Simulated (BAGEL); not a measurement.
**HF/STO-3G (density fitting with qzvpp-jkfit) run of SiH3SeF (SMILES F[SiH2][SeH])**

What is the vertical singlet–triplet gap of SiH3SeF at HF/STO-3G (density fitting with qzvpp-jkfit)? 

Program for the calculation: BAGEL 1.2.2.

1 further run of the same task is left out (it didn't finish). Runs told in other sessions of the task aren't counted.

### 1 Starting point

SiH3SeF: 6 atoms, total charge 0, spin state singlet. As SMILES, `F[SiH2][SeH]`. The coordinates come from a PBE0-D4/def2-TZVP relaxation. This is one conformer, not always the lowest.

Bond lengths: F1–Si2 1.598 Å, Si2–Se3 2.258 Å, Si2–H4 1.479 Å, Si2–H5 1.479 Å, Se3–H6 1.469 Å. Angles: F1–Si2–Se3 112.3°, F1–Si2–H4 106.8°, F1–Si2–H5 108.1°, Se3–Si2–H4 110.7°, Se3–Si2–H5 106.0°, Si2–Se3–H6 92.7°, H4–Si2–H5 113.0°.

### 2 A single-point energy at HF/STO-3G (density fitting with qzvpp-jkfit)

Contents of calc.json:

```json
{ "bagel": [

{
  "title": "molecule",
  "basis": "sto-3g",
  "df_basis": "qzvpp-jkfit",
  "angstrom": true,
  "geometry": [
    { "atom": "F", "xyz": [      -1.787400,       0.175300,      -0.076900 ] },
    { "atom": "Si", "xyz": [      -0.253500,       0.043600,      -0.504100 ] },
    { "atom": "Se", "xyz": [       1.151300,       0.690300,       1.141300 ] },
    { "atom": "H", "xyz": [      -0.029000,      -1.374700,      -0.856500 ] },
    { "atom": "H", "xyz": [      -0.010800,       0.965800,      -1.634200 ] },
    { "atom": "H", "xyz": [       0.971300,      -0.564300,       1.884000 ] }
  ]
},

{ "title": "hf" },

{ "title": "print", "file": "orbitals.molden", "orbitals": true }

]}
```

On the command line:

```bash
$ BAGEL_NUM_THREADS=1 BAGEL calc.json > calc.out
```

Log:

```text
* using 1 threads per process

  ===============================================================
  ===============================================================

  *** Geometry ***

  { "atom" : "F", "xyz" : [     -3.377696,      0.331269,     -0.145320 ] },
  { "atom" : "Si", "xyz" : [     -0.479046,      0.082392,     -0.952611 ] },
  { "atom" : "Se", "xyz" : [      2.175642,      1.304478,      2.156744 ] },
  { "atom" : "H", "xyz" : [     -0.054802,     -2.597807,     -1.618550 ] },
  { "atom" : "H", "xyz" : [     -0.020409,      1.825097,     -3.088190 ] },
  { "atom" : "H", "xyz" : [      1.835491,     -1.066372,      3.560244 ] },

  Number of auxiliary basis functions:      525

  Since a DF basis is specified, we compute 2- and 3-index integrals:
    o Being stored without compression. Storage requirement is 0.005 GB

  Number of basis functions:       35
  Number of electrons      :       60

    * METHOD: MOLECULE                             0.23

  *** RHF ***

  === Nuclear Repulsion ===
   245.9733572645

      * DIIS with orbital gradients will be used.

  === RHF iteration (sto-3g) ===
      0      -2758.90390783          0.01152228           0.05
      1      -2758.97810243          0.00201296           0.05
      2      -2758.98047721          0.00054818           0.05
      3      -2758.98076649          0.00010435           0.04
      4      -2758.98077865          0.00002030           0.05
      5      -2758.98077900          0.00000219           0.04
      6      -2758.98077900          0.00000052           0.05
      7      -2758.98077900          0.00000012           0.04
      8      -2758.98077900          0.00000003           0.04
      9      -2758.98077900          0.00000001           0.04
    * SCF iteration converged.

    * Permanent dipole moment:
           (    0.099495,     0.585468,     0.379444) a.u.

    * METHOD: HF                                   0.60

    * METHOD: PRINT                                0.00

  ===============================================================
```

It took 0.99 s on 1 thread of Arm Neoverse V1, shared host.

### 3 The triplet, same level

Contents of job.json:

```json
{ "bagel": [

{
  "title": "molecule",
  "basis": "sto-3g",
  "df_basis": "qzvpp-jkfit",
  "angstrom": true,
  "geometry": [
    { "atom": "F", "xyz": [      -1.787400,       0.175300,      -0.076900 ] },
    { "atom": "Si", "xyz": [      -0.253500,       0.043600,      -0.504100 ] },
    { "atom": "Se", "xyz": [       1.151300,       0.690300,       1.141300 ] },
    { "atom": "H", "xyz": [      -0.029000,      -1.374700,      -0.856500 ] },
    { "atom": "H", "xyz": [      -0.010800,       0.965800,      -1.634200 ] },
    { "atom": "H", "xyz": [       0.971300,      -0.564300,       1.884000 ] }
  ]
},

{ "title": "uhf", "nopen": 2 },

{ "title": "print", "file": "orbitals.molden", "orbitals": true }

]}
```

On the command line:

```bash
$ BAGEL_NUM_THREADS=1 BAGEL job.json > job.out
```

Log:

```text
* using 1 threads per process

  ===============================================================
  ===============================================================

  *** Geometry ***

  { "atom" : "F", "xyz" : [     -3.377696,      0.331269,     -0.145320 ] },
  { "atom" : "Si", "xyz" : [     -0.479046,      0.082392,     -0.952611 ] },
  { "atom" : "Se", "xyz" : [      2.175642,      1.304478,      2.156744 ] },
  { "atom" : "H", "xyz" : [     -0.054802,     -2.597807,     -1.618550 ] },
  { "atom" : "H", "xyz" : [     -0.020409,      1.825097,     -3.088190 ] },
  { "atom" : "H", "xyz" : [      1.835491,     -1.066372,      3.560244 ] },

  Number of auxiliary basis functions:      525

  Since a DF basis is specified, we compute 2- and 3-index integrals:
    o Being stored without compression. Storage requirement is 0.005 GB

  Number of basis functions:       35
  Number of electrons      :       60

    * METHOD: MOLECULE                             0.24

  *** Open-shell HF ***

  === Nuclear Repulsion ===
   245.9733572645

      * DIIS with orbital gradients will be used.

  === UHF iteration (sto-3g) ===
      0      -2758.64284559          0.01802998           0.09
      1      -2758.70432869          0.00385030           0.09
      2      -2758.70950906          0.00118356           0.09
      3      -2758.71061115          0.00055991           0.09
      4      -2758.71108460          0.00025299           0.09
      5      -2758.71128532          0.00018776           0.09
      6      -2758.71149349          0.00012107           0.09
      7      -2758.71162570          0.00007555           0.09
      8      -2758.71169689          0.00004613           0.09
      9      -2758.71171309          0.00003217           0.09
     10      -2758.71171874          0.00001673           0.09
     11      -2758.71172011          0.00000807           0.09
     12      -2758.71172039          0.00000548           0.09
     13      -2758.71172056          0.00000247           0.09
     14      -2758.71172059          0.00000104           0.09
     15      -2758.71172060          0.00000022           0.09
     16      -2758.71172060          0.00000009           0.09
     17      -2758.71172060          0.00000004           0.09
     18      -2758.71172060          0.00000002           0.09
     19      -2758.71172060          0.00000000           0.08
    * SCF iteration converged.

    * S^2 (UHF) is 2.0114

    * Permanent dipole moment:
           (   -0.675207,     0.083826,    -0.462500) a.u.

    * METHOD: UHF                                  1.93

    * METHOD: PRINT                                0.00

  ===============================================================
```

Run time: 2.3 s. Hardware: 1 thread of Arm Neoverse V1, shared host.

### 4 Outcome

At HF/STO-3G (density fitting with qzvpp-jkfit):

| quantity | value |
| --- | --- |
| singlet: total energy | -2758.98078 Eh |
| singlet: dipole moment | 1.79 D |
| singlet: HOMO energy | -7.40 eV |
| singlet: LUMO energy | 9.24 eV |
| singlet: HOMO–LUMO gap | 16.64 eV |
| triplet: total energy | -2758.71172 Eh |
| triplet: dipole moment | 2.09 D |
| triplet: ⟨S²⟩ | 2.011 |
| vertical energy of the triplet above the singlet | 7.321 eV |

In words: At this shape the triplet lies 7.32 eV (169 kcal/mol) above the singlet. In a minimal basis such a difference can be off by several eV, whatever the method.
